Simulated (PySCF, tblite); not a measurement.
# B₂F₄: changes of charge, part 4 of 4

tblite 0.8.0 and PySCF 2.14.0. Atoms count from 0. Earlier steps stand in the parts before.

## Step 28: Single point (B2F4+ (doublet), FB=[F+].F[B]F): LC-wPBE/def2-SVPD

Geometry: PBE0-D3(BJ)/ma-def2-SVP.

Job settings and geometry (Å):

```
{"job": {"kind": "sp", "xc": "LC-wPBE", "basis": "def2-SVPD", "grid": 2, "scf": {"diis_space": 4}}, "charge": 1, "multiplicity": 2}
F      0.012356    -1.180970     1.488138
B      0.010373     0.003474     1.044160
F      0.016986     1.191607     1.479482
B     -0.011552    -0.002538    -1.055589
F     -0.011502    -1.189930    -1.492532
F     -0.018866     1.181826    -1.500455
```

The program printed:

```text
final grid: 68832 points
cycle   1  E = -448.0953525022  dE =  1.308e+00  |g| = 6.273e-01  |ddm| = 2.673e+00
cycle   2  E = -448.1546187667  dE = -5.927e-02  |g| = 6.502e-01  |ddm| = 1.542e+00
cycle   3  E = -448.2876474450  dE = -1.330e-01  |g| = 8.064e-02  |ddm| = 6.192e-01
cycle   4  E = -448.2903691180  dE = -2.722e-03  |g| = 1.573e-02  |ddm| = 1.078e-01
cycle   5  E = -448.2908089228  dE = -4.398e-04  |g| = 4.302e-03  |ddm| = 5.111e-02
cycle   6  E = -448.2908456218  dE = -3.670e-05  |g| = 1.370e-03  |ddm| = 1.887e-02
cycle   7  E = -448.2908483880  dE = -2.766e-06  |g| = 3.377e-04  |ddm| = 6.874e-03
cycle   8  E = -448.2908485213  dE = -1.333e-07  |g| = 2.522e-04  |ddm| = 7.852e-04
cycle   9  E = -448.2908482185  dE =  3.029e-07  |g| = 1.027e-04  |ddm| = 3.309e-04
cycle  10  E = -448.2908482278  dE = -9.304e-09  |g| = 3.437e-05  |ddm| = 1.961e-04
converged SCF energy = -448.2908482278
```

Wall time 11 s (1 thread of Arm Neoverse V1, shared host); peak memory 0.61 GiB.

## Step 29: Single point (B₂F₄): LC-wPBE/def2-SVPD in acetonitrile

Geometry: PBE0-D3(BJ)/ma-def2-SVP.

Job settings and geometry (Å):

```
{"job": {"kind": "sp", "xc": "LC-wPBE", "basis": "def2-SVPD", "grid": 2, "solvent": "acetonitrile", "scf": {"diis_space": 4}}, "charge": 0, "multiplicity": 1}
F      0.113916    -1.220733     1.466830
B      0.048884    -0.053273     0.857025
F      0.062010     1.026756     1.613852
B     -0.049900     0.055554    -0.869143
F     -0.135152    -1.025710    -1.619294
F     -0.041970     1.220870    -1.486069
```

The program printed:

```text
final grid: 68832 points
cycle   1  E = -448.5807605508  dE =  7.364e-01  |g| = 8.704e-01  |ddm| = 3.221e+00
cycle   2  E = -448.5992420446  dE = -1.848e-02  |g| = 9.346e-01  |ddm| = 1.433e+00
cycle   3  E = -448.7307763330  dE = -1.315e-01  |g| = 5.066e-02  |ddm| = 6.233e-01
cycle   4  E = -448.7314743226  dE = -6.980e-04  |g| = 1.223e-02  |ddm| = 1.036e-01
cycle   5  E = -448.7315423149  dE = -6.799e-05  |g| = 1.372e-03  |ddm| = 3.089e-02
cycle   6  E = -448.7315436702  dE = -1.355e-06  |g| = 2.876e-04  |ddm| = 6.114e-03
cycle   7  E = -448.7315437253  dE = -5.507e-08  |g| = 9.929e-05  |ddm| = 1.539e-03
cycle   8  E = -448.7315437268  dE = -1.580e-09  |g| = 5.835e-05  |ddm| = 1.452e-04
converged SCF energy = -448.7315437268
```

Run time: 4.3 s. Hardware: 1 thread of Arm Neoverse V1, shared host; peak memory 0.57 GiB.

## Step 30: Single point (B2F4+ (doublet), FB=[F+].F[B]F): LC-wPBE/def2-SVPD in acetonitrile

Geometry: PBE0-D3(BJ)/ma-def2-SVP.

Job settings and geometry (Å):

```
{"job": {"kind": "sp", "xc": "LC-wPBE", "basis": "def2-SVPD", "grid": 2, "solvent": "acetonitrile", "scf": {"diis_space": 4}}, "charge": 1, "multiplicity": 2}
F      0.012356    -1.180970     1.488138
B      0.010373     0.003474     1.044160
F      0.016986     1.191607     1.479482
B     -0.011552    -0.002538    -1.055589
F     -0.011502    -1.189930    -1.492532
F     -0.018866     1.181826    -1.500455
```

The program printed:

```text
final grid: 68832 points
cycle   1  E = -448.2042315303  dE =  1.199e+00  |g| = 6.028e-01  |ddm| = 2.675e+00
cycle   2  E = -448.2717525389  dE = -6.752e-02  |g| = 5.973e-01  |ddm| = 1.592e+00
cycle   3  E = -448.3833350197  dE = -1.116e-01  |g| = 7.848e-02  |ddm| = 5.881e-01
cycle   4  E = -448.3859987409  dE = -2.664e-03  |g| = 1.549e-02  |ddm| = 1.048e-01
cycle   5  E = -448.3864343695  dE = -4.356e-04  |g| = 4.303e-03  |ddm| = 5.210e-02
cycle   6  E = -448.3864714182  dE = -3.705e-05  |g| = 1.337e-03  |ddm| = 1.965e-02
cycle   7  E = -448.3864736752  dE = -2.257e-06  |g| = 3.011e-04  |ddm| = 6.839e-03
cycle   8  E = -448.3864735913  dE =  8.387e-08  |g| = 2.183e-04  |ddm| = 7.622e-04
cycle   9  E = -448.3864729405  dE =  6.509e-07  |g| = 8.416e-05  |ddm| = 2.894e-04
cycle  10  E = -448.3864729416  dE = -1.117e-09  |g| = 2.197e-05  |ddm| = 1.847e-04
converged SCF energy = -448.3864729416
```

Run time: 8.9 s. Hardware: 1 thread of Arm Neoverse V1, shared host; peak memory 0.61 GiB.

## Step 31: Single point (B2F4− (doublet)): LC-wPBE/def2-SVPD

Geometry: PBE0-D3(BJ)/ma-def2-SVP, that of another charge or spin state.

Job settings and geometry (Å):

```
{"job": {"kind": "sp", "xc": "LC-wPBE", "basis": "def2-SVPD", "grid": 2, "scf": {"diis_space": 4}}, "charge": -1, "multiplicity": 2}
F      0.113916    -1.220733     1.466830
B      0.048884    -0.053273     0.857025
F      0.062010     1.026756     1.613852
B     -0.049900     0.055554    -0.869143
F     -0.135152    -1.025710    -1.619294
F     -0.041970     1.220870    -1.486069
```

The program printed:

```text
final grid: 68832 points
cycle   1  E = -448.6078905391  dE =  7.092e-01  |g| = 5.966e-01  |ddm| = 2.330e+00
cycle   2  E = -448.6223883210  dE = -1.450e-02  |g| = 6.247e-01  |ddm| = 9.517e-01
cycle   3  E = -448.7359185410  dE = -1.135e-01  |g| = 2.579e-02  |ddm| = 3.587e-01
cycle   4  E = -448.7366182093  dE = -6.997e-04  |g| = 6.331e-03  |ddm| = 7.091e-02
cycle   5  E = -448.7366627236  dE = -4.451e-05  |g| = 1.636e-03  |ddm| = 2.201e-02
cycle   6  E = -448.7366683991  dE = -5.676e-06  |g| = 6.852e-04  |ddm| = 8.650e-03
cycle   7  E = -448.7366694901  dE = -1.091e-06  |g| = 3.456e-04  |ddm| = 3.587e-03
cycle   8  E = -448.7366695833  dE = -9.316e-08  |g| = 1.794e-04  |ddm| = 7.136e-04
cycle   9  E = -448.7366696141  dE = -3.075e-08  |g| = 3.774e-05  |ddm| = 5.517e-04
cycle  10  E = -448.7366696173  dE = -3.198e-09  |g| = 1.267e-05  |ddm| = 2.624e-04
converged SCF energy = -448.7366696173
```

Wall time 11 s (1 thread of Arm Neoverse V1, shared host); peak memory 0.61 GiB.

## Step 32: Single point (B₂F₄): LC-wPBE/def2-SVPD

Geometry: PBE0-D3(BJ)/ma-def2-SVP, that of another charge or spin state.

Job settings and geometry (Å):

```
{"job": {"kind": "sp", "xc": "LC-wPBE", "basis": "def2-SVPD", "grid": 2, "scf": {"diis_space": 4}}, "charge": 0, "multiplicity": 1}
F      0.459098     0.659833     1.783272
B     -0.002411    -0.180204     0.784636
F     -0.468469    -1.369250     1.319317
B      0.003698     0.183207    -0.811073
F      0.472065     1.370693    -1.347185
F     -0.459771    -0.656910    -1.808900
```

The program printed:

```text
final grid: 68832 points
cycle   1  E = -448.5194728502  dE =  5.326e-01  |g| = 9.527e-01  |ddm| = 2.935e+00
cycle   2  E = -448.5062258051  dE =  1.325e-02  |g| = 1.140e+00  |ddm| = 1.609e+00
cycle   3  E = -448.7090681585  dE = -2.028e-01  |g| = 5.537e-02  |ddm| = 7.664e-01
cycle   4  E = -448.7098811450  dE = -8.130e-04  |g| = 1.398e-02  |ddm| = 1.179e-01
cycle   5  E = -448.7099652231  dE = -8.408e-05  |g| = 1.607e-03  |ddm| = 3.492e-02
cycle   6  E = -448.7099669421  dE = -1.719e-06  |g| = 3.144e-04  |ddm| = 5.562e-03
cycle   7  E = -448.7099670016  dE = -5.952e-08  |g| = 1.633e-04  |ddm| = 1.131e-03
cycle   8  E = -448.7099670062  dE = -4.563e-09  |g| = 7.998e-05  |ddm| = 1.830e-04
converged SCF energy = -448.7099670062
```

It took 5.9 s on 1 thread of Arm Neoverse V1, shared host; peak memory 0.55 GiB.

## Step 33: Single point (B2F4− (doublet), FB(F)[B-](F)F): LC-wPBE/def2-SVPD

Geometry: PBE0-D3(BJ)/ma-def2-SVP.

Job settings and geometry (Å):

```
{"job": {"kind": "sp", "xc": "LC-wPBE", "basis": "def2-SVPD", "grid": 2, "scf": {"diis_space": 4}}, "charge": -1, "multiplicity": 2}
F      0.459098     0.659833     1.783272
B     -0.002411    -0.180204     0.784636
F     -0.468469    -1.369250     1.319317
B      0.003698     0.183207    -0.811073
F      0.472065     1.370693    -1.347185
F     -0.459771    -0.656910    -1.808900
```

The program printed:

```text
final grid: 68832 points
cycle   1  E = -448.6166087072  dE =  4.355e-01  |g| = 6.224e-01  |ddm| = 2.126e+00
cycle   2  E = -448.6166286894  dE = -1.998e-05  |g| = 6.888e-01  |ddm| = 1.020e+00
cycle   3  E = -448.7577645388  dE = -1.411e-01  |g| = 2.603e-02  |ddm| = 4.089e-01
cycle   4  E = -448.7584507773  dE = -6.862e-04  |g| = 7.034e-03  |ddm| = 6.345e-02
cycle   5  E = -448.7584924445  dE = -4.167e-05  |g| = 1.419e-03  |ddm| = 1.947e-02
cycle   6  E = -448.7584957779  dE = -3.333e-06  |g| = 5.224e-04  |ddm| = 6.539e-03
cycle   7  E = -448.7584962981  dE = -5.202e-07  |g| = 2.974e-04  |ddm| = 1.966e-03
cycle   8  E = -448.7584962275  dE =  7.053e-08  |g| = 1.384e-04  |ddm| = 3.576e-04
cycle   9  E = -448.7584962974  dE = -6.982e-08  |g| = 2.581e-05  |ddm| = 2.784e-04
cycle  10  E = -448.7584962985  dE = -1.145e-09  |g| = 8.677e-06  |ddm| = 1.200e-04
converged SCF energy = -448.7584962985
```

It took 11 s on 1 thread of Arm Neoverse V1, shared host; peak memory 0.61 GiB.

## Step 34: Single point (B₂F₄− (doublet), FB(F)[B-](F)F): LC-wPBE/def2-SVPD in acetonitrile

Geometry: PBE0-D3(BJ)/ma-def2-SVP.

Job settings and geometry (Å):

```
{"job": {"kind": "sp", "xc": "LC-wPBE", "basis": "def2-SVPD", "grid": 2, "solvent": "acetonitrile", "scf": {"diis_space": 4}}, "charge": -1, "multiplicity": 2}
F      0.459098     0.659833     1.783272
B     -0.002411    -0.180204     0.784636
F     -0.468469    -1.369250     1.319317
B      0.003698     0.183207    -0.811073
F      0.472065     1.370693    -1.347185
F     -0.459771    -0.656910    -1.808900
```

The program printed:

```text
final grid: 68832 points
cycle   1  E = -448.7014083173  dE =  3.508e-01  |g| = 6.210e-01  |ddm| = 2.126e+00
cycle   2  E = -448.7043107090  dE = -2.902e-03  |g| = 6.787e-01  |ddm| = 1.073e+00
cycle   3  E = -448.8412825573  dE = -1.370e-01  |g| = 2.637e-02  |ddm| = 4.070e-01
cycle   4  E = -448.8419501402  dE = -6.676e-04  |g| = 7.164e-03  |ddm| = 6.438e-02
cycle   5  E = -448.8419929850  dE = -4.284e-05  |g| = 1.363e-03  |ddm| = 1.825e-02
cycle   6  E = -448.8419964499  dE = -3.465e-06  |g| = 4.951e-04  |ddm| = 6.009e-03
cycle   7  E = -448.8419968546  dE = -4.047e-07  |g| = 2.584e-04  |ddm| = 1.928e-03
cycle   8  E = -448.8419968376  dE =  1.696e-08  |g| = 1.313e-04  |ddm| = 2.994e-04
cycle   9  E = -448.8419968812  dE = -4.353e-08  |g| = 2.315e-05  |ddm| = 2.570e-04
cycle  10  E = -448.8419968821  dE = -9.052e-10  |g| = 7.252e-06  |ddm| = 1.019e-04
converged SCF energy = -448.8419968821
```

Wall time 8.8 s (1 thread of Arm Neoverse V1, shared host); peak memory 0.61 GiB.

## Step 35: Changes of charge: LC-wPBE/def2-SVPD

This step combines the energies above: geometries from PBE0-D3(BJ)/ma-def2-SVP, zero-point and thermal terms from PBE0-D3(BJ)/ma-def2-SVP.

Job settings and geometry (Å):

```
{"job": {"kind": "rx", "dirs": [1, -1], "geom": {"xc": "PBE0", "basis": "ma-def2-SVP", "d3": "d3bj", "grid": 1}, "hess": 1, "level": {"xc": "LC-wPBE", "basis": "def2-SVPD", "scf": {"diis_space": 4}, "solvents": ["acetonitrile"]}}, "charge": 0, "multiplicity": 1}
F      0.113916    -1.220733     1.466830
B      0.048884    -0.053273     0.857025
F      0.062010     1.026756     1.613852
B     -0.049900     0.055554    -0.869143
F     -0.135152    -1.025710    -1.619294
F     -0.041970     1.220870    -1.486069
```

Output (the driver's rows laid out field by field):

```text
ionisation and electron attachment, LC-wPBE/def2-SVPD // PBE0-D3(BJ)/ma-def2-SVP

row 1
  change                  oxidation
  charge                  1
  multiplicity            2
  vertical_ev             13.2047
  vertical_s2             0.754
  formula                 B2F4
  smiles                  FB=[F+].F[B]F
  kept                    no
  pieces                  2
  point_group             D2h
  adiabatic_electronic_ev 11.8742
  adiabatic_ev            11.8586
  free_energy_ev          11.8222
  s2                      0.752
  bonds_moved             1 3 1.732 2.1; 0 1 1.319 1.265; 3 4 1.319 1.265; 1 2 1.319 1.265
  spin_on                 3 B 0.346; 1 B 0.345
  charge_moved            1 B 0.251; 3 B 0.251; 0 F 0.125; 2 F 0.125
  vertical_back_ev        9.9054
  relaxation_parent_ev    1.9688
  relaxation_ion_ev       1.3304
  reorganisation_ev       3.2992
  solution                solvent acetonitrile, absolute_potential_v 9.3378, solvation_parent_kj -11.36, solvation_ion_kj -251.06

row 2
  change                  reduction
  charge                  -1
  multiplicity            2
  vertical_ev             0.2572
  vertical_s2             0.754
  formula                 B2F4
  smiles                  FB(F)[B-](F)F
  kept                    yes
  pieces                  1
  point_group             D2h
  adiabatic_electronic_ev 0.8511
  adiabatic_ev            0.9095
  free_energy_ev          0.9208
  s2                      0.754
  bonds_moved             1 3 1.732 1.637; 3 4 1.319 1.385; 3 5 1.319 1.384; 1 2 1.319 1.385
  spin_on                 3 B 0.423; 1 B 0.423
  charge_moved            3 B -0.288; 1 B -0.288; 5 F -0.106; 2 F -0.106
  vertical_back_ev        1.3205
  relaxation_parent_ev    0.4694
  relaxation_ion_ev       0.5939
  reorganisation_ev       1.0633
  solution                solvent acetonitrile, absolute_potential_v 3.0753, solvation_parent_kj -11.36, solvation_ion_kj -219.23
```

Run time: 86 s. Hardware: 1 thread of Arm Neoverse V1, shared host; peak memory 0.61 GiB.

Energy taken up on oxidation, or given off on reduction (eV; adiabatic with zero-point energy):

```csv
change,product,vertical,adiabatic,free energy,reorganisation,⟨S²⟩
oxidation (multiplicity 2),"B2F4 (held by a long bond, 2.10 Å)",13.20,11.86,11.82,3.30,0.75
reduction (multiplicity 2),FB(F)[B-](F)F,0.26,0.91,0.92,1.06,0.75
```

On oxidation to multiplicity 2 charge changes most on B1 (+0.25 e), B3 (+0.25 e), F0 (+0.12 e); the spin sits on B3 (0.35), B1 (0.34); the bond B1–B3 goes from 1.732 to 2.100 Å; the absolute potential is 9.34 V in acetonitrile.

On reduction to multiplicity 2 charge changes most on B3 (-0.29 e), B1 (-0.29 e), F5 (-0.11 e); the spin sits on B3 (0.42), B1 (0.42); the bond B1–B3 goes from 1.732 to 1.637 Å; the absolute potential is 3.08 V in acetonitrile.

## Step 36: Outcome

What follows sums up all 4 parts.

```
                                     quantity                                  value
    strongest single infrared mode (GFN2-xTB)                  1269 cm⁻¹, 767 km/mol
                 zero-point energy (GFN2-xTB)                          11.0 kcal/mol
                                  point group                                     D2
         rotational constants (main isotopes)                   5.24, 2.53, 1.71 GHz
ionisation energy (wB97X-D3(BJ)/ma-def2-TZVP)  vertical 13.05 eV, adiabatic 11.70 eV
electron affinity (wB97X-D3(BJ)/ma-def2-TZVP)    vertical 0.14 eV, adiabatic 0.68 eV
        ionisation energy (LC-wPBE/def2-SVPD)  vertical 13.20 eV, adiabatic 11.86 eV
        electron affinity (LC-wPBE/def2-SVPD)    vertical 0.26 eV, adiabatic 0.91 eV
```

In words: The lowest mode is imaginary (24i cm⁻¹), so the xTB geometry is not a minimum. The strongest single mode, at 1269 cm⁻¹, moves mainly B3 and B1. GFN2-xTB is a fitted tight-binding method: band positions and strengths are rough. Its intensities can rank the bands wrongly. The optimisation took 6 steps and gained 0.069 eV; among the close pairs (by a distance rule), B1–B3 changed most, from 1.718 to 1.732 Å (PBE0/ma-def2-SVP). At wB97X-D3(BJ)/ma-def2-TZVP, relaxation with the zero-point term after oxidation moves the energy taken up from 13.05 eV (vertical) to 11.70 eV (adiabatic, with zero-point energy). At wB97X-D3(BJ)/ma-def2-TZVP, relaxation with the zero-point term after reduction moves the energy given off from 0.14 eV (vertical) to 0.68 eV (adiabatic, with zero-point energy).
